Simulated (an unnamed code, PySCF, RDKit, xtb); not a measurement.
# Isomers of CH8ClPSi2, a sample narrowed down, part 2 of 2

A sample of isomers of CH8ClPSi2 is drawn. Aim: find which of them has the lowest free energy at 298.15 K, then its properties. The sample is small against all isomers, and the most stable one of this formula need not be in it.

xtb, the unnamed code and PySCF; isolated molecules. The steps go on from the part before.

### Step 11. c098a at CCSD(T)/def2-SVP

input.yaml reads:

```yaml
crystal:
  periodic: [false, false, false]
  atoms:
    - {symbol: C, position_ang: [-0.950028, -1.100339, 1.786303]}
    - {symbol: Cl, position_ang: [-2.758933, -0.743734, -0.870341]}
    - {symbol: P, position_ang: [-3.543425, 1.068341, 2.024179]}
    - {symbol: Si, position_ang: [-1.850356, 0.200285, 0.772942]}
    - {symbol: Si, position_ang: [-0.418514, 1.833107, -0.112504]}
    - {symbol: H, position_ang: [-1.656935, -1.866451, 2.141553]}
    - {symbol: H, position_ang: [-0.465819, -0.637203, 2.661804]}
    - {symbol: H, position_ang: [-0.174654, -1.594761, 1.180414]}
    - {symbol: H, position_ang: [0.250698, 2.572080, 1.001468]}
    - {symbol: H, position_ang: [0.630274, 1.215919, -0.978060]}
    - {symbol: H, position_ang: [-1.216158, 2.800367, -0.920748]}
    - {symbol: H, position_ang: [-2.649838, 1.863414, 2.812604]}
    - {symbol: H, position_ang: [-3.812659, 2.125091, 1.100500]}
basis:
  gaussian:
    orbitals: def2-SVP
total_charge: 0
correlation:
  method: ccsd_t
  frozen_orbitals: {C: 1, H: 0, P: 5, Cl: 5, Si: 5}
```

Started as:

```console
$ dft run input.yaml --threads 2 --pin off --max-ram 4350MiB --events-out events.jsonl --progress --plain --runs-dir runs
```

What it wrote (excerpt; [...] marks lines left out):

```text
Warning: RAYON_NUM_THREADS=2 ignored (pool sized by the plan → 2); use --threads N
Functional definition: HF
  name "HF"
[...]
1213 factors; integrals over basis functions are off by at most 1.3e-3 eV
[...]
mean field -38646.40423876 eV, -1420.2291603007 hartree, gradient 1.1e-6 eV, S^2 0.000000; 0 other end points of the search recorded, 0 dependent functions left out
21 core orbitals not correlated: weight in the atoms' cores, before any rotation towards them, 1.000 or more for the frozen orbitals, at most 0.000 for the correlated occupied ones
reference -38646.40423876 eV, -1420.2291603007 hartree; 16, 16 occupied and 89, 89 virtual orbitals, 1213 factors
second order -16.27603331 eV of doubles, -0.00000000 eV of singles
cycle   1  -17.85761403 eV  change    -1.6e0 eV  update   1.0e-1
[...]
cycle   8  -18.48841648 eV  change   -2.1e-5 eV  update   3.5e-5
perturbative correction -0.52788487 eV, -0.0193994110 hartree
Total energy: -38665.42054011 eV, -1420.9279964855 hartree
```

Wall time 17 s (2 threads of Intel Xeon at 2.70GHz, shared host); peak memory 0.63 GiB.

### Step 12. Putting it together

Energies in kcal/mol from c719a; G adds the thermal terms to the CCSD(T)/def2-SVP + MP2/def2-TZVPP - MP2/def2-SVP energy. The columns left of the relaxed level are at the tight-binding geometries.

| label | SMILES | spin | GFN2-xTB | HF/STO-3G | r2SCAN-D4/def2-SVP | B3LYP-D3(BJ)/def2-SVP | HF/def2-SVP | MP2/def2-SVP | CCSD(T)/def2-SVP + MP2/def2-TZVPP - MP2/def2-SVP | G | share at equilibrium | T1 |
| --- | --- | --- | --- | --- | --- | --- | --- | --- | --- | --- | --- | --- |
| c719a | C[Si@@H](Cl)[P@@H][SiH3] | singlet | 0.0 | 0.0 | 0.0 | 0.0 | 0.0 | 0.0 | 0.0 | 0.0 | 99.9 % | 0.010 |
| c112b | [SiH3]C[Si@H](P)Cl | singlet | 8.3 | 5.4 | 6.7 | 5.7 | 4.4 | 5.1 | 5.8 | 4.6 | < 0.1 % | 0.010 |
| c098a | C[Si@]([SiH3])(P)Cl | singlet | 13.0 | 0.5 | 5.1 | 4.5 | 6.3 | 6.3 | 6.1 | 5.3 | < 0.1 % | 0.011 |
| c114d | P[SiH2]C[SiH2]Cl | singlet | 5.8 | 7.0 | 7.2 | 5.7 | 4.5 | 5.5 | 6.3 | 6.0 | < 0.1 % | 0.010 |
| c811a | C[Si@H](Cl)[SiH2]P | singlet | 11.3 | 0.7 | 6.1 | 4.9 | 5.8 | 6.7 | 6.9 | 6.6 | < 0.1 % | 0.011 |

Lowest found: c719a, `C[Si@@H](Cl)[P@@H][SiH3]`, a singlet. Bond lengths: C1–Si4 1.873 Å, Cl2–Si4 2.089 Å, P3–Si4 2.267 Å, P3–Si5 2.277 Å, C1–H6 1.101 Å, C1–H7 1.102 Å, C1–H8 1.101 Å, Si4–H9 1.488 Å, P3–H10 1.429 Å, Si5–H11 1.490 Å, Si5–H12 1.491 Å, Si5–H13 1.494 Å. Some angles: C1–Si4–Cl2 109.1°, C1–Si4–P3 109.3°, Cl2–Si4–P3 107.7°, Si4–P3–Si5 95.7°, C1–Si4–H9 111.2°, Cl2–Si4–H9 106.8°, P3–Si4–H9 112.6°, Si4–C1–H6 110.5°, Si4–C1–H7 110.7°, Si4–C1–H8 110.4°.

```xyz
13

C    -0.2411    0.7472    2.4802
Cl    1.0722   -1.5864    0.6726
P    -2.3380   -0.7969    0.3200
Si   -0.2670    0.0148    0.7568
Si   -3.3773    1.2293    0.3026
H    -0.5904    0.0086    3.2183
H    -0.8957    1.6325    2.5365
H     0.7809    1.0542    2.7524
H     0.1830    1.0069   -0.2575
H    -2.1455   -0.8437   -1.0954
H    -4.6330    1.1095   -0.4901
H    -3.7109    1.5750    1.7136
H    -2.5405    2.3284   -0.2661
```

### Step 13. Density, orbitals and dipole (PBE0/def2-SVPD)

input.yaml reads:

```yaml
crystal:
  periodic: [false, false, false]
  atoms:
    - {symbol: C, position_ang: [-0.241106, 0.747197, 2.480192]}
    - {symbol: Cl, position_ang: [1.072180, -1.586365, 0.672572]}
    - {symbol: P, position_ang: [-2.338028, -0.796921, 0.319986]}
    - {symbol: Si, position_ang: [-0.266957, 0.014794, 0.756843]}
    - {symbol: Si, position_ang: [-3.377338, 1.229251, 0.302638]}
    - {symbol: H, position_ang: [-0.590389, 0.008560, 3.218272]}
    - {symbol: H, position_ang: [-0.895712, 1.632493, 2.536548]}
    - {symbol: H, position_ang: [0.780901, 1.054198, 2.752413]}
    - {symbol: H, position_ang: [0.183041, 1.006886, -0.257481]}
    - {symbol: H, position_ang: [-2.145518, -0.843697, -1.095438]}
    - {symbol: H, position_ang: [-4.633030, 1.109477, -0.490092]}
    - {symbol: H, position_ang: [-3.710895, 1.575009, 1.713650]}
    - {symbol: H, position_ang: [-2.540452, 2.328429, -0.266118]}
basis:
  gaussian:
    orbitals: def2-SVPD
hamiltonian:
  xc: {name: PBE0}
output:
  forces: true
  orbitals: {seedname: orbitals}
```

Started as:

```console
$ dft run input.yaml --threads 2 --pin off --max-ram 4350MiB --events-out events.jsonl --progress --plain --runs-dir runs
```

What it wrote (excerpt; [...] marks lines left out):

```text
Warning: RAYON_NUM_THREADS=2 ignored (pool sized by the plan → 2); use --threads N
Functional definition: PBE0
  name "PBE0"
[...]
1756 factors; integrals over basis functions are off by at most 1.1e-3 eV
[...]
mean field -38708.38975863 eV, -1422.5070861409 hartree, gradient 7.6e-5 eV, S^2 0.000000; 0 other end points of the search recorded, 0 dependent functions left out
[...]
Atom 8 at     0.183041     1.006886    -0.257481 Å, force     0.052223    -0.013098    -0.052994 eV/Å
Atom 9 at    -2.145518    -0.843697    -1.095438 Å, force     0.002149     0.008634    -0.008897 eV/Å
Atom 10 at    -4.633030     1.109477    -0.490092 Å, force    -0.023131    -0.014990    -0.018533 eV/Å
Atom 11 at    -3.710895     1.575009     1.713650 Å, force    -0.012610     0.006548     0.038351 eV/Å
Atom 12 at    -2.540452     2.328429    -0.266118 Å, force     0.026752     0.022141    -0.018270 eV/Å
Dipole moment:    -0.177784     0.388542     0.071760 e Å
```

Wall time 11 s (2 threads of Intel Xeon at 2.70GHz, shared host).

### Step 14. Electronic excitations (TD-PBE0/def2-SVPD)

An in-house driver calls PySCF's response routines at TD-PBE0/def2-SVPD; it has no typed input.

What it wrote:

```text
coarse grid: 12544 points
cycle   1  E = -1422.3160412536  dE = -2.131e-02  |g| = 3.410e-01  |ddm| = 4.169e+00
cycle   2  E = -1422.3108302923  dE =  5.211e-03  |g| = 3.654e-01  |ddm| = 1.033e+00
cycle   3  E = -1422.3487651809  dE = -3.793e-02  |g| = 2.612e-02  |ddm| = 5.548e-01
cycle   4  E = -1422.3489667513  dE = -2.016e-04  |g| = 1.186e-02  |ddm| = 7.733e-02
cycle   5  E = -1422.3490175666  dE = -5.082e-05  |g| = 2.555e-03  |ddm| = 2.920e-02
cycle   6  E = -1422.3490197037  dE = -2.137e-06  |g| = 8.570e-04  |ddm| = 6.665e-03
final grid: 101712 points
cycle   7  E = -1422.5071780565  dE = -1.584e-05  |g| = 5.539e-03  |ddm| = 6.432e-02
cycle   8  E = -1422.5071736035  dE =  4.453e-06  |g| = 6.772e-03  |ddm| = 1.739e-02
cycle   9  E = -1422.5071867150  dE = -1.311e-05  |g| = 3.074e-04  |ddm| = 9.101e-03
cycle  10  E = -1422.5071867449  dE = -2.996e-08  |g| = 9.335e-05  |ddm| = 6.714e-04
cycle  11  E = -1422.5071867477  dE = -2.763e-09  |g| = 2.618e-05  |ddm| = 2.166e-04
cycle  12  E = -1422.5071867479  dE = -2.108e-10  |g| = 5.596e-06  |ddm| = 6.251e-05
converged SCF energy = -1422.5071867479

Static polarisability (au): isotropic 111.231, principal 91.196 105.822 136.675

Singlet excitations
state   eV       nm        f      main configurations
  1   5.8304    212.7   0.00342   H->L 0.98
  2   6.3555    195.1   0.02807   H->L+1 0.82
  3   6.5020    190.7   0.01072   H->L+2 0.77, H-1->L 0.09
  4   6.6212    187.3   0.06612   H->L+3 0.77, H->L+2 0.09
  5   6.9579    178.2   0.09694   H-1->L 0.41, H->L+4 0.34, H->L+5 0.09
  6   7.0693    175.4   0.10022   H->L+4 0.30, H-1->L 0.28, H->L+5 0.16
  7   7.1595    173.2   0.00441   H-2->L 0.54, H-1->L+1 0.18, H-1->L+2 0.17
  8   7.1799    172.7   0.03034   H-2->L 0.36, H-1->L+1 0.33, H-1->L+2 0.17

Triplet excitations (Tamm-Dancoff, eV): 5.3298 5.4947 5.7524
```

The roots found:

| excited state | energy (eV) | strength |
| --- | --- | --- |
| 1 | 5.830 | 0.0034 |
| 2 | 6.356 | 0.0281 |
| 3 | 6.502 | 0.0107 |
| 4 | 6.621 | 0.0661 |
| 5 | 6.958 | 0.0969 |
| 6 | 7.069 | 0.1002 |
| 7 | 7.160 | 0.0044 |
| 8 | 7.180 | 0.0303 |

### Step 15. NMR shieldings (GIAO PBE0/pcSseg-1)

An in-house driver calls PySCF's response routines at GIAO PBE0/pcSseg-1; it has no typed input.

What it wrote:

```text
coarse grid: 12544 points
cycle   1  E = -1422.8254479443  dE =  1.443e-02  |g| = 3.754e-01  |ddm| = 3.162e+00
cycle   2  E = -1422.8189052636  dE =  6.543e-03  |g| = 4.118e-01  |ddm| = 8.424e-01
cycle   3  E = -1422.8632908755  dE = -4.439e-02  |g| = 2.374e-02  |ddm| = 4.689e-01
cycle   4  E = -1422.8634144087  dE = -1.235e-04  |g| = 9.235e-03  |ddm| = 4.212e-02
cycle   5  E = -1422.8634405061  dE = -2.610e-05  |g| = 2.867e-03  |ddm| = 1.798e-02
cycle   6  E = -1422.8634429586  dE = -2.452e-06  |g| = 7.961e-04  |ddm| = 4.664e-03
final grid: 101712 points
cycle   7  E = -1422.8902953322  dE = -1.966e-05  |g| = 5.970e-03  |ddm| = 2.141e-02
cycle   8  E = -1422.8902913928  dE =  3.939e-06  |g| = 6.812e-03  |ddm| = 1.182e-02
cycle   9  E = -1422.8903036417  dE = -1.225e-05  |g| = 4.914e-04  |ddm| = 6.983e-03
cycle  10  E = -1422.8903036880  dE = -4.629e-08  |g| = 1.221e-04  |ddm| = 6.644e-04
cycle  11  E = -1422.8903036920  dE = -4.068e-09  |g| = 2.763e-05  |ddm| = 1.926e-04
cycle  12  E = -1422.8903036922  dE = -1.851e-10  |g| = 6.074e-06  |ddm| = 3.859e-05
converged SCF energy = -1422.8903036922

GIAO shielding tensors (ppm)
atom      isotropic    diamagn.    paramagn.     s11        s22        s33       span
  0 C      181.342     255.786     -74.445    171.710    183.446    188.869     17.158
  1 Cl     922.103    1150.002    -227.898    875.428    895.348    995.534    120.106
  2 P      603.615     969.042    -365.427    539.973    590.353    680.520    140.547
  3 Si     320.891     880.022    -559.131    259.631    336.860    366.182    106.550
  4 Si     428.960     879.112    -450.152    405.456    419.356    462.069     56.614
  5 H       30.647      29.436       1.211     27.062     28.457     36.424      9.362
  6 H       30.995      30.480       0.515     25.495     30.005     37.486     11.991
  7 H       30.494      29.987       0.507     25.844     27.781     37.857     12.013
  8 H       25.604      30.503      -4.899     21.948     24.634     30.229      8.281
  9 H       29.897      30.938      -1.041     24.146     27.155     38.390     14.243
 10 H       27.150      27.454      -0.303     23.480     24.510     33.461      9.981
 11 H       27.492      28.305      -0.813     23.993     25.730     32.753      8.759
 12 H       27.288      28.629      -1.341     23.650     25.867     32.345      8.694
```

Isotropic shieldings, averaged over atoms that the bond graph makes equivalent (absolute, not shifts):

| atoms | shielding (ppm) |
| --- | --- |
| C1 | 181.3 |
| Cl2 | 922.1 |
| P3 | 603.6 |
| Si4 | 320.9 |
| Si5 | 429.0 |
| H6, H7, H8 | 30.71 |
| H9 | 25.60 |
| H10 | 29.90 |
| H11, H12, H13 | 27.31 |

### Step 16. The cation at the same geometry (PBE0/def2-SVPD)

input.yaml, as its differences from that of step 13:

```diff
@@ -1 +1,3 @@
+basis:
+  gaussian: {orbitals: def2-SVPD}
 crystal:
@@ -16,9 +18,4 @@
     - {symbol: H, position_ang: [-2.540452, 2.328429, -0.266118]}
-basis:
-  gaussian:
-    orbitals: def2-SVPD
-hamiltonian:
-  xc: {name: PBE0}
-output:
-  forces: true
-  orbitals: {seedname: orbitals}
+total_charge: 1
+magnetization: {spin_polarized: true, initial_magnetization: 1}
+hamiltonian: {xc: {name: PBE0}}
```

Started as:

```console
$ dft run input.yaml --threads 2 --pin off --max-ram 4350MiB --events-out events.jsonl --progress --plain --runs-dir runs
```

What it wrote (excerpt; [...] marks lines left out):

```text
Warning: RAYON_NUM_THREADS=2 ignored (pool sized by the plan → 2); use --threads N
Functional definition: PBE0
  name "PBE0"
[...]
1702 factors; their error is unknown
[...]
mean field -38699.00985680 eV, -1422.1623811064 hartree, gradient 1.8e-5 eV, S^2 0.756147; 5 other end points of the search recorded, 0 dependent functions left out
reference -38699.00990134 eV, -1422.1623827433 hartree; 37, 36 occupied and 146, 147 virtual orbitals, 1702 factors
Total energy: -38699.00990134 eV, -1422.1623827433 hartree
```

Run time: 29 s. Hardware: 2 threads of Intel Xeon at 2.70GHz, shared host; peak memory 0.89 GiB.

Difference from the parent: 9.38 eV.

### Step 17. The anion at the same geometry (PBE0/def2-SVPD)

input.yaml, as its differences from that of step 16:

```diff
@@ -1,3 +1 @@
-basis:
-  gaussian: {orbitals: def2-SVPD}
 crystal:
@@ -18,4 +16,7 @@
     - {symbol: H, position_ang: [-2.540452, 2.328429, -0.266118]}
-total_charge: 1
+basis:
+  gaussian: {orbitals: def2-SVPD}
+total_charge: -1
 magnetization: {spin_polarized: true, initial_magnetization: 1}
 hamiltonian: {xc: {name: PBE0}}
+scf: {lower_state_search: "off"}
```

Started as:

```console
$ dft run input.yaml --threads 2 --pin off --max-ram 4350MiB --events-out events.jsonl --progress --plain --runs-dir runs
```

What it wrote (excerpt; [...] marks lines left out):

```text
Warning: RAYON_NUM_THREADS=2 ignored (pool sized by the plan → 2); use --threads N
Functional definition: PBE0
  name "PBE0"
[...]
1702 factors; their error is unknown
[...]
mean field -38707.39912075 eV, -1422.4706808700 hartree, gradient 6.3e-6 eV, S^2 0.752565; 0 other end points of the search recorded, 0 dependent functions left out
reference -38707.39916919 eV, -1422.4706826504 hartree; 38, 37 occupied and 145, 146 virtual orbitals, 1702 factors
Total energy: -38707.39916919 eV, -1422.4706826504 hartree
Checks for a lower state left out: stability, starts, cluster_reference, orbital_swaps, neighbouring_geometries, increment
```

Wall time 16 s (2 threads of Intel Xeon at 2.70GHz, shared host); peak memory 0.74 GiB.

Parent less the species with the added electron: -0.99 eV. The extra electron isn't bound at this geometry, so the number measures the basis, not the molecule.

### Step 18. The triplet at the same geometry (PBE0/def2-SVPD)

input.yaml reads:

```yaml
crystal:
  periodic: [false, false, false]
  atoms:
    - symbol: C
      position_ang: [-0.241106, 0.747197, 2.480192]
    - symbol: Cl
      position_ang: [1.072180, -1.586365, 0.672572]
    - symbol: P
      position_ang: [-2.338028, -0.796921, 0.319986]
    - symbol: Si
      position_ang: [-0.266957, 0.014794, 0.756843]
    - symbol: Si
      position_ang: [-3.377338, 1.229251, 0.302638]
    - symbol: H
      position_ang: [-0.590389, 0.008560, 3.218272]
    - symbol: H
      position_ang: [-0.895712, 1.632493, 2.536548]
    - symbol: H
      position_ang: [0.780901, 1.054198, 2.752413]
    - symbol: H
      position_ang: [0.183041, 1.006886, -0.257481]
    - symbol: H
      position_ang: [-2.145518, -0.843697, -1.095438]
    - symbol: H
      position_ang: [-4.633030, 1.109477, -0.490092]
    - symbol: H
      position_ang: [-3.710895, 1.575009, 1.713650]
    - symbol: H
      position_ang: [-2.540452, 2.328429, -0.266118]
basis:
  gaussian:
    orbitals: def2-SVPD
magnetization:
  spin_polarized: true
  initial_magnetization: 2
hamiltonian:
  xc: {name: PBE0}
```

Started as:

```console
$ dft run input.yaml --threads 2 --pin off --max-ram 4350MiB --events-out events.jsonl --progress --plain --runs-dir runs
```

What it wrote (excerpt; [...] marks lines left out):

```text
Warning: RAYON_NUM_THREADS=2 ignored (pool sized by the plan → 2); use --threads N
Functional definition: PBE0
  name "PBE0"
[...]
1702 factors; their error is unknown
[...]
mean field -38703.03634092 eV, -1422.3103516685 hartree, gradient 1.1e-5 eV, S^2 2.007922; 7 other end points of the search recorded, 0 dependent functions left out
reference -38703.03638930 eV, -1422.3103534463 hartree; 38, 36 occupied and 145, 147 virtual orbitals, 1702 factors
Total energy: -38703.03638930 eV, -1422.3103534463 hartree
```

It took 55 s on 2 threads of Intel Xeon at 2.70GHz, shared host; peak memory 1.2 GiB.

It lies 5.35 eV above the singlet.

### Step 19. Outcome

What follows sums up all 2 parts.

```
                                           quantity                                                                     value
                             lowest structure found                                         C[Si@@H](Cl)[P@@H][SiH3], singlet
                                      next finalist                     [SiH3]C[Si@H](P)Cl, singlet, 4.6 kcal/mol higher in G
          share at equilibrium, among the finalists                                                                    99.9 %
                                             funnel  38 starts, 38 minima at GFN2-xTB, 15 screening runs, 6 relaxed, 5 ranked
                     dipole moment (PBE0/def2-SVPD)                                                                    2.08 D
                       HOMO energy (PBE0/def2-SVPD)                                                                  -7.57 eV
                       LUMO energy (PBE0/def2-SVPD)                                                                  -0.39 eV
                     HOMO–LUMO gap (PBE0/def2-SVPD)                                                                   7.18 eV
              lowest excitation (TD-PBE0/def2-SVPD)                                                       5.83 eV (f = 0.003)
       strongest of the states computed, same level                                                       7.07 eV (f = 0.100)
lowest triplet excitation, same level, Tamm-Dancoff                                                                   5.33 eV
                         vertical ionisation energy                                                                   9.38 eV
                         vertical electron affinity                        -0.99 eV (unbound: the value depends on the basis)
                      vertical triplet less singlet                                                                  +5.35 eV
```

In words: `C[Si@@H](Cl)[P@@H][SiH3]` comes out lowest. The margin of 4.6 kcal/mol over the next finalist is beyond the usual error of the last level; it says nothing of structures that weren't ranked. GFN2-xTB, HF/STO-3G, r2SCAN-D4/def2-SVP, B3LYP-D3(BJ)/def2-SVP, HF/def2-SVP and MP2/def2-SVP already put its bonding pattern lowest among the structures in one piece. 10 minima inside the window were never screened. The search is not exhaustive (a finite list of starts, one conformer a finalist), so a lower isomer can't be ruled out. Only 11 drawn patterns were tried, so whole families of isomers are missing, and the result ranks this sample alone. The lowest isomer need not be the one that is made and kept in a bottle, which depends on barriers.
